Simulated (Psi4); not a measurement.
**AlH3Br− (SMILES [AlH3-][Br]) at BP86/pcseg-1 (sweep point 2)**

Aim: the vertical electron affinity of AlH3Br− at BP86/pcseg-1 (sweep point 2), from 2 runs. 

The results are computed with Psi4 1.11.

### Step 1. The structure to begin with

AlH3Br− has 5 atoms, charge -1, and is taken as a singlet. As SMILES, `[AlH3-][Br]`. The shape comes from GFN2-xTB, which is rough for such elements, and wasn't checked as a minimum.

Bond lengths: Al1–Br2 2.304 Å, Al1–H3 1.604 Å, Al1–H4 1.604 Å, Al1–H5 1.604 Å. Angles: Br2–Al1–H3 106.9°, Br2–Al1–H4 106.9°, Br2–Al1–H5 106.9°, H3–Al1–H4 112.0°, H3–Al1–H5 111.9°, H4–Al1–H5 111.9°.

### Step 2. The energy at BP86/pcseg-1 (sweep point 2)

Input file input.inp:

```
memory 1.6 GB

molecule {
  -1 1
  Al     0.21144146    -0.00291018    -0.26907810
  Br    -2.48421507     0.03866380     3.15072147
  H      0.25341227     2.81111879    -1.39505252
  H     -0.91373927    -2.00048297    -2.25164647
  H      2.93310061    -0.84638943     0.76505562
  units bohr
  symmetry c1
}

set {
  basis                pcseg-1
  reference            rks
  puream               true
  scf_type             pk
  dft_radial_points    99
  dft_spherical_points 590
}

energy_value, wavefunction = energy('bp86', return_wfn=True)
```

Launch:

```sh
$ psi4 -n 1 input.inp input.out
```

input.out:

```text
[...]
  Running in c1 symmetry.
[...]
  Nuclear repulsion =  135.491188509525500
[...]
  Multiplicity = 1
[...]
  Nalpha       = 26
  Nbeta        = 26
[...]
    Number of basis functions: 60
[...]
   @RKS iter   1: -2818.23074786887173   -1.44634e+00   1.16950e-02 ADIIS/DIIS
[...]
   @RKS iter   8: -2818.49609763039598   -2.47974e-09   3.10926e-07 DIIS
[...]
    Orbital Energies [Eh]
    ---------------------
    Doubly Occupied:
       1A   -480.802487     2A    -61.542861     3A    -55.490952
       4A    -55.489802     5A    -55.489802     6A    -55.189633
       7A     -8.174312     8A     -6.073364     9A     -6.068201
      10A     -6.068199    11A     -3.719449    12A     -2.326513
      13A     -2.322378    14A     -2.322374    15A     -2.279588
      16A     -2.278049    17A     -2.278047    18A     -2.274126
      19A     -2.274125    20A     -0.492316    21A     -0.186014
      22A     -0.096395    23A     -0.086361    24A     -0.086327
      25A     -0.044681    26A     -0.044624
[...]
  @RKS Final Energy: -2818.49609763039598
   => Energetics <=
    Nuclear Repulsion Energy =            135.4911885095255002
    One-Electron Energy =               -4202.6124420530804855
    Two-Electron Energy =                1360.2471659293973971
    DFT Exchange-Correlation Energy =    -111.6220100162380220
    Empirical Dispersion Energy =           0.0000000000000000
    VV10 Nonlocal Energy =                  0.0000000000000000
    Total Energy =                      -2818.4960976303959796
[...]
 Multipole Moments:
 ------------------------------------------------------------------------------------
     Multipole            Electronic (a.u.)      Nuclear  (a.u.)        Total (a.u.)
 ------------------------------------------------------------------------------------
 L = 1.  Multiply by 2.5417464519 to convert [e a0] to [Debye]
 Dipole X            :         -7.3122105            6.1247283           -1.1874821
 Dipole Y            :          0.1142290           -0.0953854            0.0188435
 Dipole Z            :          9.2726508           -7.7678255            1.5048253
 Magnitude           :                                                    1.9170206
[...]
```

Wall time 5.1 s (1 thread of Intel Xeon Platinum 8488C (Sapphire Rapids), shared host); peak memory 0.64 GiB.

### Step 3. Doublet [AlH3Br]2− at the same level

Input file input.dat:

```
memory 1600 mb

molecule mol {
  -2 2
  Al     0.21144146    -0.00291018    -0.26907810
  Br    -2.48421507     0.03866380     3.15072147
  H      0.25341227     2.81111879    -1.39505252
  H     -0.91373927    -2.00048297    -2.25164647
  H      2.93310061    -0.84638943     0.76505562
  units au
  symmetry c1
}

set {
  basis pcseg-1
  reference uks
  puream true
  scf_type pk
  dft_radial_points 99
  dft_spherical_points 590
  maxiter 150
}

E, wfn = energy("bp86", return_wfn=True)
print_variables()
```

Launch:

```sh
$ psi4 input.dat output.dat -n 1
```

output.dat:

```text
[...]
  Running in c1 symmetry.
[...]
  Nuclear repulsion =  135.491188509525500
[...]
  Multiplicity = 2
[...]
  Nalpha       = 27
  Nbeta        = 26
[...]
    Number of basis functions: 60
[...]
   @UKS iter   1: -2817.80859054022449   -1.02418e+00   1.34149e-02 ADIIS/DIIS
[...]
   @UKS iter   8: -2818.27313279759437   -9.00386e-08   8.84001e-07 DIIS
[...]
   @S^2 Observed:                7.507560408E-01
[...]
    Orbital Energies [Eh]
    ---------------------
    Alpha Occupied:
       1A   -480.637268     2A    -61.377651     3A    -55.325563
       4A    -55.324699     5A    -55.324698     6A    -55.017483
       7A     -8.009156     8A     -5.907607     9A     -5.903391
      10A     -5.903389    11A     -3.543790    12A     -2.150711
      13A     -2.147086    14A     -2.147081    15A     -2.114076
      16A     -2.112756    17A     -2.112755    18A     -2.109511
      19A     -2.109511    20A     -0.328907    21A     -0.014263
      22A      0.071869    23A      0.076988    24A      0.077008
      25A      0.125858    26A      0.125919    27A      0.294153
    Alpha Virtual:
[...]
  @UKS Final Energy: -2818.27313279759437
   => Energetics <=
    Nuclear Repulsion Energy =            135.4911885095255002
    One-Electron Energy =               -4211.0990304309434578
    Two-Electron Energy =                1369.0983251416619169
    DFT Exchange-Correlation Energy =    -111.7636160178380891
    Empirical Dispersion Energy =           0.0000000000000000
    VV10 Nonlocal Energy =                  0.0000000000000000
    Total Energy =                      -2818.2731327975943714
[...]
 Multipole Moments:
 ------------------------------------------------------------------------------------
     Multipole            Electronic (a.u.)      Nuclear  (a.u.)        Total (a.u.)
 ------------------------------------------------------------------------------------
 L = 1.  Multiply by 2.5417464519 to convert [e a0] to [Debye]
 Dipole X            :         -9.7431830            6.1247283           -3.6184546
 Dipole Y            :          0.1516414           -0.0953854            0.0562560
 Dipole Z            :         12.3568561           -7.7678255            4.5890306
 Magnitude           :                                                    5.8442776
[...]
```

Run time: 6.3 s. Hardware: 1 thread of Intel Xeon Platinum 8488C (Sapphire Rapids), shared host; peak memory 0.64 GiB.

### Step 4. Outcome

At BP86/pcseg-1 (sweep point 2):

| quantity | value |
| --- | --- |
| singlet AlH3Br−: total energy | -2818.49610 Eh |
| singlet AlH3Br−: HOMO energy | -1.21 eV |
| singlet AlH3Br−: LUMO energy | 4.41 eV |
| singlet AlH3Br−: HOMO–LUMO gap (to an unbound level, set by the basis) | 5.62 eV |
| doublet [AlH3Br]2−: total energy | -2818.27313 Eh |
| doublet [AlH3Br]2−: HOMO energy (highest over α and β) | 8.00 eV |
| doublet [AlH3Br]2−: LUMO energy (lowest over α and β) | 8.79 eV |
| doublet [AlH3Br]2−: ⟨S²⟩ | 0.751 |
| vertical electron affinity (to the doublet dianion) | -6.067 eV |

What this shows: The dianion lies 6.07 eV (585 kJ/mol) above the anion: the electron isn't bound at this level, and such a value depends on the basis. Without diffuse functions anions come out too high. 
